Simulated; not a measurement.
# In4SbAs3: a closer look at a trial structure

This session takes a relaxed cell of In4SbAs3 and sets out to compute bands, density of states and charges, tighten the relaxation, test it by its phonons and get its elastic tensor.

Computed with an electronic-structure code (DFT PBE, scalar-relativistic, plane waves, PAW, unless a step's input says otherwise).

1 further run of the same task is left out (it didn't finish).

## (1) Starting point

Symmetry: I-42m, No. 121, tetragonal system. Conventional cell: a = 6.301 Å, b = 6.301 Å, c = 12.582 Å, α = 90.00°, β = 90.00°, γ = 90.00°. Around In (site symmetry m) lie 3 As at 2.68 to 2.70 Å and 1 Sb at 2.84 Å. Sb (site symmetry -42m) is surrounded by 4 In at 2.84 Å. Around As (site symmetry -4) lie 4 In at 2.70 Å. As (site symmetry -42m) has 4 In at 2.68 Å as nearest neighbours.

As a file:

```cif
data_structure
_symmetry_space_group_name_H-M 'I-42m'
_symmetry_Int_Tables_number 121
_cell_length_a 6.3012
_cell_length_b 6.3012
_cell_length_c 12.5819
_cell_angle_alpha 90.000
_cell_angle_beta 90.000
_cell_angle_gamma 90.000
_cell_volume 499.57
loop_
_atom_site_label
_atom_site_type_symbol
_atom_site_symmetry_multiplicity
_atom_site_Wyckoff_symbol
_atom_site_fract_x
_atom_site_fract_y
_atom_site_fract_z
_atom_site_occupancy
In1 In 8 i 0.26082 0.73918 0.12903 1
Sb1 Sb 2 a 0.00000 0.00000 0.00000 1
As1 As 4 d 0.00000 0.50000 0.25000 1
As2 As 2 b 0.50000 0.50000 0.00000 1
```

The cell was relaxed beforehand at this level, from a generated guess; it is a trial structure. At a tolerance of 0.05 Å it has space group I-42m (No. 121); it has 31.22 Å³/atom, an uncorrected energy of -0.20 eV/atom over the elements.

## (2) Electronic structure at the relaxed geometry

Input file input.yaml:

```yaml
crystal:
  lattice:
    - [-3.1506102, 3.1506102, 6.2909363]
    - [3.1506102, -3.1506102, 6.2909363]
    - [3.1506102, 3.1506102, -6.2909363]
  atoms:
    - { symbol: In, position: [0.868205, 0.389854, 0.0] }
    - { symbol: In, position: [0.389854, 0.868205, 0.0] }
    - { symbol: In, position: [0.131795, 0.131795, 0.521649] }
    - { symbol: In, position: [0.610146, 0.610146, 0.478351] }
    - { symbol: Sb, position: [0.0, 0.0, 0.0] }
    - { symbol: As, position: [0.75, 0.25, 0.5] }
    - { symbol: As, position: [0.25, 0.75, 0.5] }
    - { symbol: As, position: [0.5, 0.5, 0.0] }
basis:
  ecutwfc: 420
kpoints:
  mp_grid: { grid: [8, 8, 8] }
  band_path:
    path:
      - [[0.0, 0.0, 0.0], [0.0, 0.0, 0.5], [0.25, 0.25, 0.25], [0.0, 0.5, 0.0], [0.0, 0.0, 0.0], [0.5, 0.5, -0.5], [0.31270451, 0.68729549, -0.31270451]]
      - [[-0.31270451, 0.31270451, 0.31270451], [0.0, 0.0, 0.0]]
      - [[0.0, 0.0, 0.5], [-0.12540902, 0.12540902, 0.5]]
      - [[0.5, 0.5, -0.12540902], [0.5, 0.5, -0.5]]
    npoints: 14
hamiltonian:
  xc: pbe
scf:
  occupations: { method: gaussian, width: 0.1 }
  n_extra_bands: 20
output:
  forces: true
  stress: true
  eigenvalues: true
  populations: true
  dos: { projected: true, de: 0.02, nscf_kmesh: { grid: [10, 10, 10] } }
  bader: true
  write_density: true
  write_potential: true
  elf: true
  volumetric_format: npy
```

The run is started by

```
$ dft run input.yaml --threads 4 --pin off --max-ram 8192MiB --backend cpu --events-out ev --progress --plain --runs-dir out
```

Log:

```text
Warning: RAYON_NUM_THREADS=4 ignored (pool sized by the plan → 4); use --threads N
scf.n_extra_bands = 20 over 56 filled bands (N_el = 112.0): the run solves 76 bands
Engine: dft, aarch64-unknown-linux-gnu
Pseudopotentials: kind: paw
Pseudopotential: In, paw, valence charge 13, recommended cutoff 420 eV (normal), In.paw
Pseudopotential: Sb, paw, valence charge 15, recommended cutoff 420 eV (normal), Sb.paw
Pseudopotential: As, paw, valence charge 15, recommended cutoff 420 eV (normal), As.paw
Functional definition: PBE
  parameter kappa = 0.804
  parameter beta = 0.06672455060314922
  exchange = pbe_x(kappa = kappa, mu = beta*pi^2/3)
  correlation = pbe_c(beta = beta)
Crystal: 8 atoms, lattice volume = 249.784 Å³
Basis set: ecut = 420 eV, 4909 PW (Γ), exchange–correlation on 108×108×108 points (8 copies of the dense FFT grid, shifted against one another)
Bands: 76, of which v1, the nominal top of the filled ones, is band 56 counted from 1 (55 counted from 0)
Symmetry: 8 space group operations
Space group: I-42m (ITA 121), of the structure as read, at distance tolerance 6.3e-5 Å
k-points: 59 of 512 (time reversal used)
Non-local potential: In, projectors of the file, l = 0: 2, l = 1: 2, l = 2: 2, l = 3: 2
Non-local potential: Sb, projectors of the file, l = 0: 2, l = 1: 2, l = 2: 2, l = 3: 2
Non-local potential: As, projectors of the file, l = 0: 2, l = 1: 2, l = 2: 3, l = 3: 1
PAW form: soft (Blöchl's): semilocal exchange-correlation on the pseudo side does not see the compensation charge
PAW one-centre angular grid: In, 590 points (default); XC on 64 Gauss nodes
PAW one-centre angular grid: Sb, 590 points (default); XC on 64 Gauss nodes
PAW one-centre angular grid: As, 590 points (default); XC on 64 Gauss nodes
Initial density: superposition of atomic densities (neutral atoms: chi_scale 0, normalization atom), corrected by the library's trained network
Initial wavefunctions: pseudopotential atomic-orbital guess
Functional: x = pbe(κ = 0.804, μ = 0.2195149727645171), c = pbe(β = 0.06672455060314922)
SCF iter   1: F=—  HF=-43445.916590 eV  |F-HF|=—  |Δ(HF+E_count)|=         —  Δρ=2.33e-3  dr2=3.06e-2  ethr=1.77e-3  ⟨swp⟩=6.1  Hψ=17800  notcnv=0  defer=235
preconditioner: auto → Resta (q_TF=auto, 2.387 Å⁻¹)  ε∞=2.8  [insulator: Δε(μ)=0.478 eV  Ē_g=14.991 eV  σ=0.100 eV  W_gap=0.81  n_scr=60 (ndim 8)  ℏωp=19.9 eV  f_vac=0.123  D(μ)=0.10/eV (n_scr^D=0)  ε∞_Penn≈2.8]
SCF iter   2: F=—  HF=-43445.904054 eV  |F-HF|=—  |Δ(HF+E_count)|=   1.25e-2  Δρ=1.11e-3  dr2=5.28e-3  ethr=2.73e-5  ⟨swp⟩=2.0  Hψ=7303  notcnv=0  defer=263
SCF iter   3: F=—  HF=-43445.903482 eV  |F-HF|=—  |Δ(HF+E_count)|=   5.73e-4  Δρ=3.71e-4  dr2=7.31e-4  ethr=4.71e-6  ⟨swp⟩=2.0  Hψ=5770  notcnv=0  defer=263
SCF iter   4: F=—  HF=-43445.903735 eV  |F-HF|=—  |Δ(HF+E_count)|=   2.53e-4  Δρ=1.72e-4  dr2=1.17e-4  ethr=6.52e-7  ⟨swp⟩=2.0  Hψ=4587  notcnv=0  defer=263
SCF iter   5: F=—  HF=-43445.903879 eV  |F-HF|=—  |Δ(HF+E_count)|=   1.44e-4  Δρ=4.53e-5  dr2=6.36e-6  ethr=1.04e-7  ⟨swp⟩=2.2  Hψ=5743  notcnv=0  defer=263
SCF iter   6: F=—  HF=-43445.903934 eV  |F-HF|=—  |Δ(HF+E_count)|=   5.53e-5  Δρ=1.92e-5  dr2=1.16e-6  ethr=5.68e-9  ⟨swp⟩=2.0  Hψ=6950  notcnv=0  defer=263
SCF iter   7: F=—  HF=-43445.903935 eV  |F-HF|=—  |Δ(HF+E_count)|=   1.09e-6  Δρ=5.89e-6  dr2=1.23e-7  ethr=1.03e-9  ⟨swp⟩=2.0  Hψ=6950  notcnv=0  defer=263
SCF iter   8: F=-43445.903935 eV  HF=-43445.903935 eV  |F-HF|=1.26e-8  |Δ(HF+E_count)|=   2.10e-7  Δρ=1.71e-6  dr2=9.74e-9  ethr=8.93e-11  ⟨swp⟩=16.9  Hψ=34561  notcnv=0
SCF 1 converged in 8 iterations: F = -43445.903935 eV  dr2 = 9.74e-9
NSCF: frozen V_eff on 130 k-points
NSCF: frozen V_eff on 102 k-points
SCF converged after 8 iterations
Free energy (F): -43445.903935 eV
Harris-Foulkes:  -43445.903935 eV  (|F-HF|=1.26e-8)
Internal energy: -43445.903438 eV  (E = F + TS)
E sigma→0 (E₀):  -43445.903687 eV
Entropy (-TS):   -0.000497 eV (-0.062 meV/atom)
Fermi energy:    6.935597 eV
--- Per-component energies (eV) ---
  E_band       = -1279.676386
  E_kinetic    = 1484.812698
  E_local      = -13421.528671  (includes V_loc(G=0)·N_el)
  E_nonlocal   = -180.353920
  E_hartree    = 6290.486020
  E_xc         = -1234.561276
  E_vxc        = -727.600800  (∫ρ·V_xc dr)
  E_paw        = -26702.935970  (= ΣΔE_a)
  E_vpaw       = -1015.974383  (= ΣTr[D̂ρ^β])
  E_aug_tail   = 0.000126  (compensation charges beyond the density's cutoff)
  E_ewald      = -9681.822444
  E_smearing   = -0.000497  (= −TS)
  E_closure    = -0.000000  (closes the sum)
  Σ components = -43445.903935   (vs F -43445.903935, Δ=0.00e0)
--- Forces (eV/Å), atoms counted from 1 ---
  atom   1  In     0.00146703    -0.00146703     0.00299127
  atom   2  In    -0.00146703     0.00146703     0.00299127
  atom   3  In     0.00146703     0.00146703    -0.00299127
  atom   4  In    -0.00146703    -0.00146703    -0.00299127
  atom   5  Sb    -0.00000000    -0.00000000     0.00000000
  atom   6  As    -0.00000000    -0.00000000     0.00000000
  atom   7  As    -0.00000000    -0.00000000    -0.00000000
  atom   8  As    -0.00000000     0.00000000     0.00000000
  max |Σ_I F_I| component: 5.14e-17 eV/Å
--- Stress (GPa, compression-positive) ---
        0.006541      -0.000000      -0.000000
       -0.000000       0.006541       0.000000
       -0.000000       0.000000       0.008175
  P = ⅓ Tr σ = 0.0071 GPa (0.071 kbar)
--- Band table (eV; the first three rows and the last of 59) ---
  k-point 0: bands = ["-28.1531", "-28.1527", "-28.1472", "-28.1472", "-28.1472", "-28.1471", "-28.1471", "-28.1471", "-28.1402", "-28.1400", "-28.1172", "-28.1172", "-28.1143", "-28.1060", "-28.1007", "-21.3609", "-21.3609", "-21.3607", "-21.3469", "-21.3460", "-7.5870", "-7.5677", "-7.5468", "-7.4588", "-7.4588", "-7.4584", "-7.4356", "-7.4132", "-7.4083", "-7.4083", "-7.4018", "-7.4018", "-7.3925", "-7.3784", "-7.3784", "-7.3693", "-7.3685", "-7.3631", "-7.3631", "-7.3545", "-4.3884", "-2.9343", "-2.9091", "-1.7028", "1.2926", "1.4130", "1.4130", "4.1900", "4.1900", "4.2987", "4.3266", "4.7887", "4.7887", "6.2631", "6.8727", "6.8727", "6.8737", "8.4935", "8.6867", "10.4731", "10.4731", "10.4892", "10.6332", "10.6332", "10.9922", "11.1393", "11.4370", "11.5240", "12.6390", "12.6390", "13.6468", "15.2980", "15.2980", "15.5383", "15.9309", "15.9309"]
  k-point 1: bands = ["-28.1531", "-28.1527", "-28.1472", "-28.1472", "-28.1472", "-28.1471", "-28.1471", "-28.1471", "-28.1402", "-28.1400", "-28.1172", "-28.1172", "-28.1143", "-28.1060", "-28.1007", "-21.3609", "-21.3609", "-21.3607", "-21.3469", "-21.3460", "-7.5833", "-7.5635", "-7.5434", "-7.4659", "-7.4566", "-7.4548", "-7.4367", "-7.4167", "-7.4131", "-7.4106", "-7.4064", "-7.4036", "-7.3889", "-7.3769", "-7.3766", "-7.3693", "-7.3687", "-7.3639", "-7.3630", "-7.3562", "-4.3037", "-2.9868", "-2.9582", "-1.7689", "1.3187", "1.4822", "1.4880", "4.0035", "4.0534", "4.3896", "4.7413", "4.7895", "4.9281", "5.2757", "6.6003", "6.8241", "7.6244", "8.6689", "9.3160", "10.0393", "10.1587", "10.4331", "10.6024", "10.8387", "10.9245", "11.0553", "11.8225", "11.8343", "13.1933", "13.2566", "14.2089", "14.4855", "14.6338", "14.8450", "14.9178", "15.2247"]
  k-point 2: bands = ["-28.1530", "-28.1528", "-28.1472", "-28.1471", "-28.1471", "-28.1471", "-28.1471", "-28.1471", "-28.1401", "-28.1400", "-28.1172", "-28.1172", "-28.1143", "-28.1060", "-28.1007", "-21.3609", "-21.3609", "-21.3607", "-21.3469", "-21.3460", "-7.5742", "-7.5535", "-7.5369", "-7.4822", "-7.4502", "-7.4468", "-7.4391", "-7.4249", "-7.4240", "-7.4180", "-7.4152", "-7.4096", "-7.3815", "-7.3725", "-7.3720", "-7.3704", "-7.3671", "-7.3651", "-7.3625", "-7.3603", "-4.0671", "-3.1571", "-3.0432", "-1.9051", "1.3990", "1.5279", "1.5657", "3.8687", "4.0629", "4.2892", "4.4706", "5.0643", "5.3428", "5.4216", "5.9340", "6.6652", "8.2912", "8.8986", "9.1903", "9.4474", "10.4954", "10.6885", "10.7930", "10.8889", "10.9551", "11.5880", "12.1974", "12.3918", "13.3777", "13.4330", "13.5982", "13.8005", "14.2394", "14.4499", "14.5024", "14.5237"]
  k-point 58: bands = ["-28.1531", "-28.1527", "-28.1472", "-28.1472", "-28.1472", "-28.1471", "-28.1471", "-28.1471", "-28.1402", "-28.1400", "-28.1172", "-28.1172", "-28.1143", "-28.1060", "-28.1007", "-21.3609", "-21.3609", "-21.3607", "-21.3469", "-21.3460", "-7.5835", "-7.5818", "-7.5331", "-7.5029", "-7.4370", "-7.4370", "-7.4262", "-7.4262", "-7.4119", "-7.4025", "-7.4025", "-7.3957", "-7.3922", "-7.3922", "-7.3828", "-7.3771", "-7.3633", "-7.3593", "-7.3543", "-7.3543", "-3.8761", "-3.6178", "-2.9360", "-1.9259", "1.2952", "1.2952", "3.0452", "3.3704", "4.7344", "4.7569", "4.7569", "4.8655", "5.4110", "5.4110", "5.7861", "5.7861", "8.3377", "8.5362", "8.7191", "8.7191", "8.8886", "8.9849", "9.2894", "9.6026", "12.5578", "12.5578", "12.7428", "12.7428", "13.2274", "13.3263", "15.0473", "15.0473", "15.1391", "15.5952", "15.8695", "15.8695"]
--- Löwdin populations: 8 sites ---
  site symbol       q [e]
     0     In     12.7960
     1     In     12.7960
     2     In     12.7960
     3     In     12.7960
     4     Sb     14.9549
     5     As     15.2366
     6     As     15.2366
     7     As     15.2431
  spilling = 0.001294 (of n_electrons = 112.000000)
--- Bader charges: 8 sites ---
  site symbol  charge [e]  shift [e]
     0     In      0.6640     0.0011
     1     In      0.6640     0.0011
     2     In      0.6640     0.0011
     3     In      0.6640     0.0011
     4     Sb     -0.4774     0.0003
     5     As     -0.7237     0.0013
     6     As     -0.7237     0.0013
     7     As     -0.7310     0.0015
  estimated error of the sums over rays = 4.1e-4 e
```

It took 2.9 min on 4 threads of Arm Neoverse V1, shared host; peak memory 1.9 GiB.

By site:

```csv
atom,Löwdin electrons,Bader charge (e),Bader volume (Å³)
In1,12.80,+0.66,26.4
In2,12.80,+0.66,26.4
In3,12.80,+0.66,26.4
In4,12.80,+0.66,26.4
Sb5,14.95,-0.48,41.2
As6,15.24,-0.72,34.4
As7,15.24,-0.72,34.4
As8,15.24,-0.73,34.0
```

bands.tsv at the labelled points (eV, zero at the Fermi level; the bands nearest the Fermi level):

```
point  band 53  band 54  band 55  band 56  band 57  band 58  band 59  band 60
    Γ    -2.15    -0.67    -0.06    -0.06    -0.06     1.56     1.75     3.54
    X    -1.08    -0.94    -0.78    -0.72     0.45     0.78     2.01     2.42
    P    -1.18    -1.17    -0.80    -0.80     1.38     1.38     1.57     1.89
    N    -1.82    -1.68    -1.18    -0.92     2.25     2.37     2.68     2.84
    Γ    -2.15    -0.67    -0.06    -0.06    -0.06     1.56     1.75     3.54
    M    -1.52    -1.52    -1.15    -1.15     1.40     1.60     1.78     1.78
    S    -1.71    -1.65    -0.96    -0.85     1.74     2.17     2.21     2.46
   S0    -1.71    -1.65    -0.96    -0.85     1.74     2.17     2.21     2.46
    Γ    -2.15    -0.67    -0.06    -0.06    -0.06     1.56     1.75     3.54
    X    -1.08    -0.94    -0.78    -0.72     0.45     0.78     2.01     2.42
    R    -1.21    -1.17    -1.06    -0.84     0.85     1.13     2.53     2.89
    G    -1.21    -1.17    -1.06    -0.84     0.85     1.13     2.53     2.89
    M    -1.52    -1.52    -1.15    -1.15     1.40     1.60     1.78     1.78
```

States per cell in windows of 1 eV, from dos.tsv and pdos.tsv (zero at the Fermi level):

```csv
from,to,total,In 5s,In 5p,Sb 5p,As 4p
-8,-7,0.00,0.00,0.00,0.00,0.00
-7,-6,0.00,0.00,0.00,0.00,0.00
-6,-5,4.80,2.28,0.26,0.47,1.60
-5,-4,2.01,0.79,0.14,0.19,0.67
-4,-3,1.02,0.28,0.13,0.07,0.40
-3,-2,6.61,0.24,2.18,0.73,3.29
-2,-1,6.74,0.15,1.83,1.16,3.48
-1,0,2.81,0.03,0.57,0.79,1.37
0,1,0.33,0.10,0.08,0.02,0.07
1,2,3.41,0.85,1.02,0.24,0.73
2,3,5.38,1.19,1.63,0.43,1.22
3,4,4.74,0.44,2.45,0.31,0.82
4,5,7.03,0.25,3.87,0.41,1.16
5,6,5.30,0.15,2.54,0.30,0.84
```

Below -8 eV lie 88 or so more states.

Axes a, b and c in the maps are those of this run's conventional cell (a, b, c = 6.301, 6.301, 12.582 Å).

Density in a lattice plane of the grid's cell (edges 6.30 and 12.58 Å, at 0.000 of the third edge), which holds Sb and As.

Ten even steps from '0' (0.01 e/Å³) to '9' (30.83 e/Å³):
```
000000000000
000000000000
000000000000
000000000000
000001910000
000000000000
000000000000
000000000000
000000000000
910000000001
000000000000
000000000000
000000000000
000000000000
000001910000
000000000000
000000000000
000000000000
000000000000
710000000001
```
Columns run along the first of these edges and rows up along the second, over one cell in 12 and 20 even steps from the bottom left corner. Atoms in the plane (fractional): Sb at (0.00, 0.00), As at (0.50, 0.75), As at (0.50, 0.25), As at (0.00, 0.50).

ELF in the same plane.

Ten even steps from '0' (0.00) to '9' (0.68):
```
247620002674
787322222378
432258985223
001499799410
001695459610
002599799520
222369996322
885322222358
799510001599
459610001695
799510001599
885322222358
222369996322
002599799520
001695459610
001499799410
432258985223
787322222378
247620002674
016720002761
```
Columns run along the first of these edges and rows up along the second, over one cell in 12 and 20 even steps from the bottom left corner. Atoms in the plane (fractional): Sb at (0.00, 0.00), As at (0.50, 0.75), As at (0.50, 0.25), As at (0.00, 0.50).

Both are smooth fields of the valence electrons: close to the nuclei they are not physical.

Maxima of ELF outside the ion cores: 0.75 on the As–In line, 1.1 Å from As; 0.66 on the Sb–In line, 1.4 Å from Sb.

(Part 1 of 4 ends here.)
